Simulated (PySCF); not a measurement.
# C₆H₆MoN₆ (+3): ligand-field states, part 2 of 2

PySCF 2.14.0. Atoms count from 0. The steps go on from the part before.

## (6) Ligand-field states: state-averaged CASSCF (polar angle and twist at [52, 30]°)

What the job is given:

```
{"job": {"kind": "lf", "basis": {"metal": "x2c-TZVPall", "ligand": "x2c-SVPall"}, "nevpt": true, "reuse": true}, "charge": 3, "metal": "Mo", "open_shell": "d3"}
Mo     0.000000     0.000000     0.000000
N      1.606047    -0.430339     1.299046
C      2.481381    -0.664884     2.007056
H      3.303434    -0.885153     2.671971
N     -0.430339     1.606047     1.299046
C     -0.664884     2.481381     2.007056
H     -0.885153     3.303434     2.671971
N     -1.175708    -1.175708     1.299046
C     -1.816497    -1.816497     2.007056
H     -2.418282    -2.418282     2.671971
N      1.606047     0.430339    -1.299046
C      2.481381     0.664884    -2.007056
H      3.303434     0.885153    -2.671971
N     -1.175708     1.175708    -1.299046
C     -1.816497     1.816497    -2.007056
H     -2.418282     2.418282    -2.671971
N     -0.430339    -1.606047    -1.299046
C     -0.664884    -2.481381    -2.007056
H     -0.885153    -3.303434    -2.671971
```

Method: state-averaged CASSCF of the metal d shell, SC-NEVPT2 on the averaged canonical orbitals, state-interaction spin-orbit coupling.

Log:

```text
basis functions 261, electrons 123, active (3e, 5o)
start from the orbitals of the previous structure
stage 1: DIIS on the effective Fock matrix, level shift 0.30
cycle   1  E = -4591.5765176362  dE = -4.592e+03  max|g| = 1.666e+00
cycle   2  E = -4601.3113086008  dE = -9.735e+00  max|g| = 6.057e-01
cycle   3  E = -4602.1681848313  dE = -8.569e-01  max|g| = 2.237e-01
cycle   4  E = -4602.2758209475  dE = -1.076e-01  max|g| = 7.103e-02
cycle   5  E = -4602.2935910719  dE = -1.777e-02  max|g| = 3.662e-02
cycle   6  E = -4602.2969249415  dE = -3.334e-03  max|g| = 1.528e-02
cycle   7  E = -4602.2978352550  dE = -9.103e-04  max|g| = 8.718e-03
cycle   8  E = -4602.2980688993  dE = -2.336e-04  max|g| = 5.014e-03
cycle   9  E = -4602.2981335909  dE = -6.469e-05  max|g| = 2.599e-03
cycle  10  E = -4602.2981526549  dE = -1.906e-05  max|g| = 1.257e-03
cycle  11  E = -4602.2981582258  dE = -5.571e-06  max|g| = 6.850e-04
cycle  12  E = -4602.2981599842  dE = -1.758e-06  max|g| = 4.171e-04
cycle  13  E = -4602.2981605657  dE = -5.815e-07  max|g| = 2.617e-04
cycle  14  E = -4602.2981607816  dE = -2.159e-07  max|g| = 1.526e-04
cycle  15  E = -4602.2981608496  dE = -6.800e-08  max|g| = 8.528e-05
cycle  16  E = -4602.2981608711  dE = -2.158e-08  max|g| = 4.481e-05
cycle  17  E = -4602.2981608768  dE = -5.663e-09  max|g| = 2.274e-05
cycle  18  E = -4602.2981608781  dE = -1.327e-09  max|g| = 1.135e-05
cycle  19  E = -4602.2981608784  dE = -2.992e-10  max|g| = 5.609e-06
converged average energy = -4602.2981608784

 mult deg   label        CASSCF/cm-1   NEVPT2/cm-1
   4   1   4A2                 0.0           0.0
   2   2   2E              11474.2        9537.4
   2   2   2E              12631.4       10884.2
   2   1   2A2             14218.3       12209.9
   2   1   2A1             18767.8       16210.4
   2   2   2E              22578.4       20061.2
   4   1   4A1             26782.8       29478.2
   4   2   4E              27538.4       30367.2
   4   1   4A2             31418.5       33083.5
   4   2   4E              35997.3       37046.6
   2   1   2A1             37746.4       39046.1
   2   2   2E              38459.1       39220.8
   2   1   2A1             39427.4       40275.3
   2   2   2E              40161.0       40668.6
   2   1   2A2             40222.5       41132.2
   2   1   2A2             42908.3       42695.8
   2   2   2E              42287.8       43002.0
   2   2   2E              46012.0       45561.7
   2   2   2E              47753.9       46258.6
   2   1   2A1             49936.1       48231.3
   2   1   2A2             51055.5       49126.0
   2   2   2E              59371.4       55976.9
   4   1   4A2             58255.4       61925.3
   4   2   4E              57076.2       62097.1
   2   1   2A2             66755.5       69818.0
   2   2   2E              67864.5       71067.2
   2   1   2A1             68448.3       71184.1
   2   2   2E              68777.2       71262.4
   2   2   2E              72463.2       73938.0
   2   1   2A2             73557.6       74856.3
   2   2   2E              85860.8       83797.3
   2   1   2A1             86827.2       83869.2
   2   2   2E             100089.3      103350.8

spin-orbit levels / cm-1
      0.00  x2  4A2 1.00
     20.14  x2  4A2 1.00
   9217.77  x2  2E 0.98
   9829.44  x2  2E 0.98
  10880.60  x2  2E 0.98
  10936.37  x2  2E 0.99
  12170.39  x2  2A2 0.98
  16333.10  x2  2A1 0.97
  19918.07  x2  2E 0.99
  20338.48  x2  2E 0.99
  29435.92  x2  4A1 0.96 4A2 0.03
  29504.78  x2  4A1 0.97
  30206.47  x2  4E 0.98
  30329.29  x2  4E 0.98
  30475.99  x2  4E 0.99
  30665.33  x2  4E 0.99
  33171.91  x2  4A2 0.98
  33286.16  x2  4A2 0.96 4A1 0.03
  36963.33  x2  4E 0.97
  37055.83  x2  4E 0.98
  37128.33  x2  4E 0.98
  37219.42  x2  4E 0.99
  38944.99  x2  2E 0.88 2A1 0.10
  39172.29  x2  2A1 0.86 2E 0.10
  39583.08  x2  2E 0.98
  40283.90  x2  2A1 0.94
  40629.23  x2  2E 0.97
  40830.55  x2  2E 0.92
  41240.86  x2  2A2 0.95
  42753.21  x2  2A2 0.78 2E 0.18
```

It took 70 s on 1 thread of AMD EPYC 7R43, shared host; peak memory 0.76 GiB.

Warnings kept with the result: strongly covalent, metal-shell active space is small for this complex.

Key values:

```tsv
quantity	value
spin-orbit constant ζ	676 cm⁻¹
```

Powder susceptibility:

```tsv
T (K)	χT (cm³ K/mol)	μ(eff)
2	1.171	3.06
20	1.687	3.67
100	1.792	3.79
300	1.804	3.80
```

## (7) Ligand-field states: state-averaged CASSCF (polar angle and twist at [50, 15]°)

What the job is given:

```
{"job": {"kind": "lf", "basis": {"metal": "x2c-TZVPall", "ligand": "x2c-SVPall"}, "nevpt": true, "reuse": true}, "charge": 3, "metal": "Mo", "open_shell": "d3"}
Mo     0.000000     0.000000     0.000000
N      1.602526    -0.210977     1.356282
C      2.475940    -0.325964     2.095488
H      3.296190    -0.433952     2.789698
N     -0.618552     1.493316     1.356282
C     -0.955677     2.307209     2.095488
H     -1.272282     3.071560     2.789698
N     -0.983974    -1.282340     1.356282
C     -1.520263    -1.981245     2.095488
H     -2.023908    -2.637609     2.789698
N      1.602526     0.210977    -1.356282
C      2.475940     0.325964    -2.095488
H      3.296190     0.433952    -2.789698
N     -0.983974     1.282340    -1.356282
C     -1.520263     1.981245    -2.095488
H     -2.023908     2.637609    -2.789698
N     -0.618552    -1.493316    -1.356282
C     -0.955677    -2.307209    -2.095488
H     -1.272282    -3.071560    -2.789698
```

Level: state-averaged CASSCF of the metal d shell, SC-NEVPT2 on the averaged canonical orbitals, state-interaction spin-orbit coupling.

Log:

```text
basis functions 261, electrons 123, active (3e, 5o)
start from the orbitals of the previous structure
stage 1: DIIS on the effective Fock matrix, level shift 0.30
cycle   1  E = -4592.3010887068  dE = -4.592e+03  max|g| = 1.614e+00
cycle   2  E = -4601.3883032823  dE = -9.087e+00  max|g| = 6.155e-01
cycle   3  E = -4602.1805786997  dE = -7.923e-01  max|g| = 2.057e-01
cycle   4  E = -4602.2786954547  dE = -9.812e-02  max|g| = 7.493e-02
cycle   5  E = -4602.2942581560  dE = -1.556e-02  max|g| = 3.431e-02
cycle   6  E = -4602.2971557042  dE = -2.898e-03  max|g| = 1.588e-02
cycle   7  E = -4602.2979404935  dE = -7.848e-04  max|g| = 9.105e-03
cycle   8  E = -4602.2981401728  dE = -1.997e-04  max|g| = 4.959e-03
cycle   9  E = -4602.2981977365  dE = -5.756e-05  max|g| = 2.509e-03
cycle  10  E = -4602.2982154144  dE = -1.768e-05  max|g| = 1.267e-03
cycle  11  E = -4602.2982208219  dE = -5.407e-06  max|g| = 7.252e-04
cycle  12  E = -4602.2982225378  dE = -1.716e-06  max|g| = 4.364e-04
cycle  13  E = -4602.2982231086  dE = -5.709e-07  max|g| = 2.522e-04
cycle  14  E = -4602.2982233181  dE = -2.095e-07  max|g| = 1.376e-04
cycle  15  E = -4602.2982233830  dE = -6.487e-08  max|g| = 7.633e-05
cycle  16  E = -4602.2982234033  dE = -2.034e-08  max|g| = 3.986e-05
cycle  17  E = -4602.2982234086  dE = -5.248e-09  max|g| = 1.999e-05
cycle  18  E = -4602.2982234098  dE = -1.224e-09  max|g| = 9.926e-06
converged average energy = -4602.2982234098

 mult deg   label        CASSCF/cm-1   NEVPT2/cm-1
   4   1   4A2                 0.0           0.0
   2   2   2E               8776.7        6648.6
   2   2   2E              11727.9       10127.1
   2   1   2A2             15167.5       12838.2
   2   1   2A1             16481.7       14218.5
   2   2   2E              25881.5       23364.1
   4   1   4A1             21687.5       24044.0
   4   2   4E              22817.4       25320.3
   4   1   4A2             23344.2       25329.2
   2   2   2E              32393.8       32822.0
   4   2   4E              32721.6       33478.1
   2   1   2A1             32802.8       33629.7
   2   2   2E              34560.7       34413.2
   2   1   2A2             34186.8       34762.2
   2   1   2A1             35217.7       35685.9
   2   1   2A2             36287.2       36422.5
   2   2   2E              38325.6       38555.0
   2   2   2E              40801.2       40026.7
   2   2   2E              43294.8       42561.8
   2   1   2A1             45962.2       44169.0
   2   1   2A2             47022.2       44935.3
   2   2   2E              53460.2       50348.8
   4   2   4E              48171.3       53065.4
   4   1   4A2             50761.8       53174.4
   2   1   2A2             58462.4       60609.0
   2   1   2A1             59422.7       61752.5
   2   2   2E              60354.0       62085.6
   2   2   2E              60061.0       62584.4
   2   2   2E              61723.8       63248.9
   2   1   2A2             64967.3       65772.8
   2   2   2E              76227.7       74003.4
   2   1   2A1             78050.6       74338.9
   2   2   2E              89419.9       91152.8

spin-orbit levels / cm-1
      0.00  x2  4A2 0.99
     50.34  x2  4A2 1.00
   6205.83  x2  2E 0.99
   7140.00  x2  2E 1.00
  10158.86  x2  2E 0.99
  10177.83  x2  2E 1.00
  12654.63  x2  2A2 0.88 2A1 0.12
  14540.02  x2  2A1 0.87 2A2 0.12
  22997.00  x2  2E 0.97
  23598.87  x2  4A1 0.47 2E 0.40 4A2 0.13
  23902.84  x2  2E 0.58 4A1 0.33 4A2 0.07
  24068.73  x2  4A1 0.94 4A2 0.04
  25126.47  x2  4E 0.83 4A2 0.14
  25233.23  x2  4E 0.89 4A2 0.10
  25430.53  x2  4E 0.89 4A2 0.07
  25578.53  x2  4A2 0.70 4E 0.26
  25686.66  x2  4E 0.99
  25906.47  x2  4A2 0.73 4A1 0.18 4E 0.08
  32462.01  x2  2E 0.99
  33182.34  x2  4E 0.68 2A1 0.26 2A2 0.04
  33287.85  x2  2E 0.73 4E 0.21 2E 0.06
  33319.92  x2  4E 0.89 2E 0.09
  33528.27  x2  4E 0.64 2E 0.26 2E 0.09
  33716.94  x2  2A1 0.63 4E 0.30 2A2 0.05
  33826.44  x2  4E 0.99
  34532.03  x2  2E 0.84 4E 0.14
  34711.65  x2  2E 0.85 4E 0.09 2A2 0.03
  34962.28  x2  2A2 0.81 2A1 0.08 2A1 0.04
  35828.95  x2  2A1 0.95 2A2 0.05
  36551.38  x2  2A2 0.98
```

Wall time 63 s (1 thread of AMD EPYC 7R43, shared host); peak memory 0.76 GiB.

Warnings kept with the result: strongly covalent, metal-shell active space is small for this complex.

From this job:

```tsv
quantity	value
spin-orbit constant ζ	662 cm⁻¹
```

Powder susceptibility:

```tsv
T (K)	χT (cm³ K/mol)	μ(eff)
2	1.098	2.96
20	1.429	3.38
100	1.751	3.74
300	1.790	3.78
```

## (8) Ligand-field states: state-averaged CASSCF (polar angle and twist at [49.1, 0]°)

What the job is given:

```
{"job": {"kind": "lf", "basis": {"metal": "x2c-TZVPall", "ligand": "x2c-SVPall"}, "nevpt": true, "reuse": true}, "charge": 3, "metal": "Mo", "open_shell": "d3"}
Mo     0.000000     0.000000     0.000000
N      1.594851     0.000000     1.381503
C      2.464082     0.000000     2.134455
H      3.280404     0.000000     2.841575
N     -0.797425     1.381181     1.381503
C     -1.232041     2.133958     2.134455
H     -1.640202     2.840913     2.841575
N     -0.797425    -1.381181     1.381503
C     -1.232041    -2.133958     2.134455
H     -1.640202    -2.840913     2.841575
N      1.594851     0.000000    -1.381503
C      2.464082     0.000000    -2.134455
H      3.280404     0.000000    -2.841575
N     -0.797425     1.381181    -1.381503
C     -1.232041     2.133958    -2.134455
H     -1.640202     2.840913    -2.841575
N     -0.797425    -1.381181    -1.381503
C     -1.232041    -2.133958    -2.134455
H     -1.640202    -2.840913    -2.841575
```

With the program's defaults for keys left out, this is: state-averaged CASSCF of the metal d shell, SC-NEVPT2 on the averaged canonical orbitals, state-interaction spin-orbit coupling.

Log:

```text
basis functions 261, electrons 123, active (3e, 5o)
start from the orbitals of the previous structure
stage 1: DIIS on the effective Fock matrix, level shift 0.30
cycle   1  E = -4593.1981788333  dE = -4.593e+03  max|g| = 1.796e+00
cycle   2  E = -4601.4694646241  dE = -8.271e+00  max|g| = 6.089e-01
cycle   3  E = -4602.1918895929  dE = -7.224e-01  max|g| = 1.967e-01
cycle   4  E = -4602.2805811838  dE = -8.869e-02  max|g| = 6.435e-02
cycle   5  E = -4602.2942208059  dE = -1.364e-02  max|g| = 2.753e-02
cycle   6  E = -4602.2967139202  dE = -2.493e-03  max|g| = 1.547e-02
cycle   7  E = -4602.2973975430  dE = -6.836e-04  max|g| = 8.977e-03
cycle   8  E = -4602.2975774415  dE = -1.799e-04  max|g| = 5.099e-03
cycle   9  E = -4602.2976308722  dE = -5.343e-05  max|g| = 2.739e-03
cycle  10  E = -4602.2976479561  dE = -1.708e-05  max|g| = 1.343e-03
cycle  11  E = -4602.2976533817  dE = -5.426e-06  max|g| = 7.100e-04
cycle  12  E = -4602.2976551257  dE = -1.744e-06  max|g| = 4.304e-04
cycle  13  E = -4602.2976557139  dE = -5.882e-07  max|g| = 2.395e-04
cycle  14  E = -4602.2976559245  dE = -2.107e-07  max|g| = 1.240e-04
cycle  15  E = -4602.2976559872  dE = -6.265e-08  max|g| = 7.029e-05
cycle  16  E = -4602.2976560059  dE = -1.868e-08  max|g| = 3.346e-05
cycle  17  E = -4602.2976560105  dE = -4.653e-09  max|g| = 1.660e-05
cycle  18  E = -4602.2976560116  dE = -1.058e-09  max|g| = 7.281e-06
converged average energy = -4602.2976560116

 mult deg   label        CASSCF/cm-1   NEVPT2/cm-1
   4   1   4A2'                0.0           0.0
   2   2   2E'              7246.5        5130.4
   2   2   2E'             11166.2        9691.3
   2   1   2A1'            15163.8       13124.9
   2   1   2A2'            15959.0       13256.6
   4   1   4A2''           19277.2       21556.8
   4   1   4A1''           19270.3       21574.7
   4   2   4E''            20513.5       22964.8
   2   2   2E'             29002.0       25539.2
   2   2   2E''            29496.4       29904.5
   2   1   2A2''           29902.8       30862.7
   2   1   2A1''           30365.7       31111.7
   2   2   2E''            31633.7       31307.9
   4   2   4E''            31273.2       31901.6
   2   1   2A1''           33376.1       33702.1
   2   1   2A2''           33817.1       34098.8
   2   2   2E''            35529.0       35410.6
   2   2   2E''            36843.2       37893.4
   2   2   2E''            42267.8       41022.1
   2   1   2A1''           44038.0       42310.4
   2   1   2A2''           45203.3       43121.6
   2   2   2E''            50740.8       47776.5
   4   2   4E'             44014.7       49070.6
   4   1   4A2'            47479.3       49464.0
   2   1   2A2'            54893.0       56732.0
   2   1   2A1'            55299.2       57576.5
   2   2   2E'             56401.3       58249.5
   2   2   2E'             57013.2       58332.3
   2   2   2E'             55736.6       58557.8
   2   1   2A2'            61047.4       61769.0
   2   2   2E'             72185.6       69850.5
   2   1   2A1'            74203.1       70274.8
   2   2   2E''            85024.8       86231.8

spin-orbit levels / cm-1
      0.00  x2  4A2' 0.99
     78.10  x2  4A2' 1.00
   4648.45  x2  2E' 1.00
   5689.59  x2  2E' 1.00
   9736.24  x2  2E' 1.00
   9762.36  x2  2E' 1.00
  12611.19  x2  2A1' 0.51 2A2' 0.48
  13961.37  x2  2A2' 0.52 2A1' 0.48
  20738.52  x2  4A2'' 0.50 4A1'' 0.49
  21337.14  x2  4A2'' 0.51 4A1'' 0.49
  21976.24  x2  4A1'' 0.51 4A2'' 0.49
  22650.80  x2  4A1'' 0.50 4A2'' 0.49
  22829.76  x2  4E'' 1.00
  22922.73  x2  4E'' 0.99
  23088.22  x2  4E'' 0.99
  23310.68  x2  4E'' 0.98
  25124.55  x2  2E' 0.97
  26122.53  x2  2E' 0.99
  29522.91  x2  2E'' 0.99
  30519.33  x2  2A2'' 0.60 2A1'' 0.39
  30522.06  x2  2E'' 0.98
  30999.43  x2  2E'' 0.66 4E'' 0.31
  31130.23  x2  2E'' 0.79 4E'' 0.19
  31652.77  x2  2A1'' 0.60 2A2'' 0.39
  31703.36  x2  4E'' 1.00
  32205.14  x2  4E'' 0.68 2E'' 0.32
  32258.70  x2  4E'' 0.79 2E'' 0.18
  32373.16  x2  4E'' 0.99
  33804.29  x2  2A1'' 0.95 2A2'' 0.04
  34248.94  x2  2A2'' 0.95 2A1'' 0.04
```

Wall time 76 s (1 thread of AMD EPYC 7R43, shared host); peak memory 0.75 GiB.

Warnings kept with the result: strongly covalent, metal-shell active space is small for this complex.

From this job:

```tsv
quantity	value
spin-orbit constant ζ	658 cm⁻¹
```

Powder susceptibility:

```tsv
T (K)	χT (cm³ K/mol)	μ(eff)
2	1.075	2.93
20	1.296	3.22
100	1.702	3.69
300	1.779	3.77
```

## (9) Ligand field across the series

From the NEVPT2 states (cm⁻¹; the spread is that of the fitted one-electron ligand-field levels):

```tsv
step	setting	ground state	next state	orbital spread	Racah B	ζ	μ(eff), 300 K
2	as given	4A2g	2Eg at 11400	35577	572	700	3.81
3	polar angle and twist at [50, 60]	4A2g	2Eg at 11265	35621	574	700	3.81
4	polar angle and twist at [59, 60]	4A2g	2A2g at 11232	35688	576	700	3.81
5	polar angle and twist at [54.7356, 45]	4A2	2E at 11189	34187	565	693	3.81
6	polar angle and twist at [52, 30]	4A2	2E at 9537	30787	563	676	3.80
7	polar angle and twist at [50, 15]	4A2	2E at 6649	27554	558	662	3.78
8	polar angle and twist at [49.1, 0]	4A2'	2E' at 5130	26347	527	658	3.77
```

## (10) Summary of results

This closing draws on all 2 parts.

| quantity | value |
| --- | --- |
| spin-orbit constant ζ (step 2, state-averaged CASSCF) | 700 cm⁻¹ |
| ground multiplicity, μ(eff) at 300 K (step 2, 6 donors at 2.11 Å) | 4, 3.81 μB |
| ground multiplicity, μ(eff) at 300 K (step 3, 6 donors at 2.11 Å) | 4, 3.81 μB |
| ground multiplicity, μ(eff) at 300 K (step 4, 6 donors at 2.11 Å) | 4, 3.81 μB |
| ground multiplicity, μ(eff) at 300 K (step 5, 6 donors at 2.11 Å) | 4, 3.81 μB |
| ground multiplicity, μ(eff) at 300 K (step 6, 6 donors at 2.11 Å) | 4, 3.80 μB |
| ground multiplicity, μ(eff) at 300 K (step 7, 6 donors at 2.11 Å) | 4, 3.78 μB |
| ground multiplicity, μ(eff) at 300 K (step 8, 6 donors at 2.11 Å) | 4, 3.77 μB |

What this shows: In step 2, χT goes from 1.81 at 2 K to 1.81 cm³ K/mol at 300 K: nearly flat, so one level governs the whole range. The spread of the ligand-field levels runs from 26347 cm⁻¹ (polar angle and twist at [49.1, 0]) to 35688 cm⁻¹ (polar angle and twist at [59, 60]); μ(eff) at 300 K: 3.77 to 3.81 μB. The bonding is strongly covalent, and an active space of the metal's shell alone is small for it, so these values are rough.
